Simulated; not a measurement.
A first try at the interaction energy of a dimer with the counterpoise correction of CH4SSi, SMILES CS[SiH], using the Python package of the program (0.2.0).

`dimer_ch4ssi.py`:
```python
'''Binding of a CH4SSi dimer at a trial geometry.'''

import logging
import sys

import dft as az

logging.basicConfig(stream=sys.stdout, format='%(levelname)s:%(name)s:%(message)s')
logger = logging.getLogger('calc')
logger.setLevel(logging.INFO)

BASIS = 'cc-pVDZ'
LEVEL = 'MP2'

FIRST = [
    ('C', (-0.8225, 0.6531, -0.3002)),
    ('S', (-0.14, -0.3446, 0.967)),
    ('Si', (1.62, -1.1031, 0.0388)),
    ('H', (-1.7244, 1.1457, 0.0643)),
    ('H', (-0.1913, 1.5044, -0.6037)),
    ('H', (-1.1072, 0.1236, -1.2033)),
    ('H', (2.3657, -1.9791, 1.0369)),
]
SECOND = [
    ('C', (3.1448, -2.2803, 3.155)),
    ('S', (3.1882, -0.6729, 3.8488)),
    ('Si', (1.6954, -0.7994, 5.3621)),
    ('H', (3.9065, -2.3676, 2.3797)),
    ('H', (3.42, -3.0884, 3.8524)),
    ('H', (2.2041, -2.5592, 2.6919)),
    ('H', (1.6282, 0.5307, 6.101)),
]

def energy(atoms, ghosts=()):
    molecule = az.Crystal.molecule()
    for symbol, xyz in atoms:
        molecule = molecule.atom(symbol, xyz)
    calc = (
        molecule.calculation()
        .basis(gaussian=BASIS)
        .correlation(LEVEL)
        .stress()
    )
    deck = calc.input()
    if ghosts:
        deck = deck.set(az.key.basis.gaussian.ghost_atoms, [{'symbol': s, 'position_ang': list(xyz)} for s, xyz in ghosts])
    return az.Session.from_dict(deck).plan().execute().report['free_energy_ev']

# monomers in their own basis and in the basis of the dimer
both = energy(FIRST + SECOND)
alone = energy(FIRST) + energy(SECOND)
ghosted = energy(FIRST, SECOND) + energy(SECOND, FIRST)
logger.info(f'dimer {both:.6f} eV')
logger.info(f'interaction, uncorrected   {23.060548 * (both - alone):8.3f} kcal/mol')
logger.info(f'interaction, counterpoise  {23.060548 * (both - ghosted):8.3f} kcal/mol')
logger.info(f'basis-set superposition    {23.060548 * (alone - ghosted):8.3f} kcal/mol')
```

```console
$ python dimer_ch4ssi.py
Traceback (most recent call last):
  File "dimer_ch4ssi.py", line 50, in <module>
    both = energy(FIRST + SECOND)
  File "dimer_ch4ssi.py", line 47, in energy
    return az.Session.from_dict(deck).plan().execute().report['free_energy_ev']
           ~~~~~~~~~~~~~~~~~~~~^^^^^^
  ...
dft.RefusalError: invalid value for `basis.gaussian`: such a run doesn't read output.stress; remove what it names
```
(Library frames cut from the traceback.)

Why does it end like this?

The fault: a molecule has no stress. The correction:

```diff
--- before
+++ after
@@ -41,3 +41,2 @@
         .correlation(LEVEL)
-        .stress()
     )
```

The mended script runs so:

`python dimer_ch4ssi.py` gives:
```text
INFO:calc:dimer -39564.717379 eV
INFO:calc:interaction, uncorrected      4.581 kcal/mol
INFO:calc:interaction, counterpoise     5.958 kcal/mol
INFO:calc:basis-set superposition       1.377 kcal/mol
```

Notes:
- Total energies depend on the basis set; only differences at equal settings carry meaning.
- The dimer is a generated trial pose of unrelaxed monomers, not a minimum, so the figure is no binding energy, and the basis set is small.
- Wall time of the script: 18 s on 1 thread of Arm Neoverse V2 (shared host), peak memory 0.49 GiB.

(Lines on the test bed's own set-up are left out of the output.)
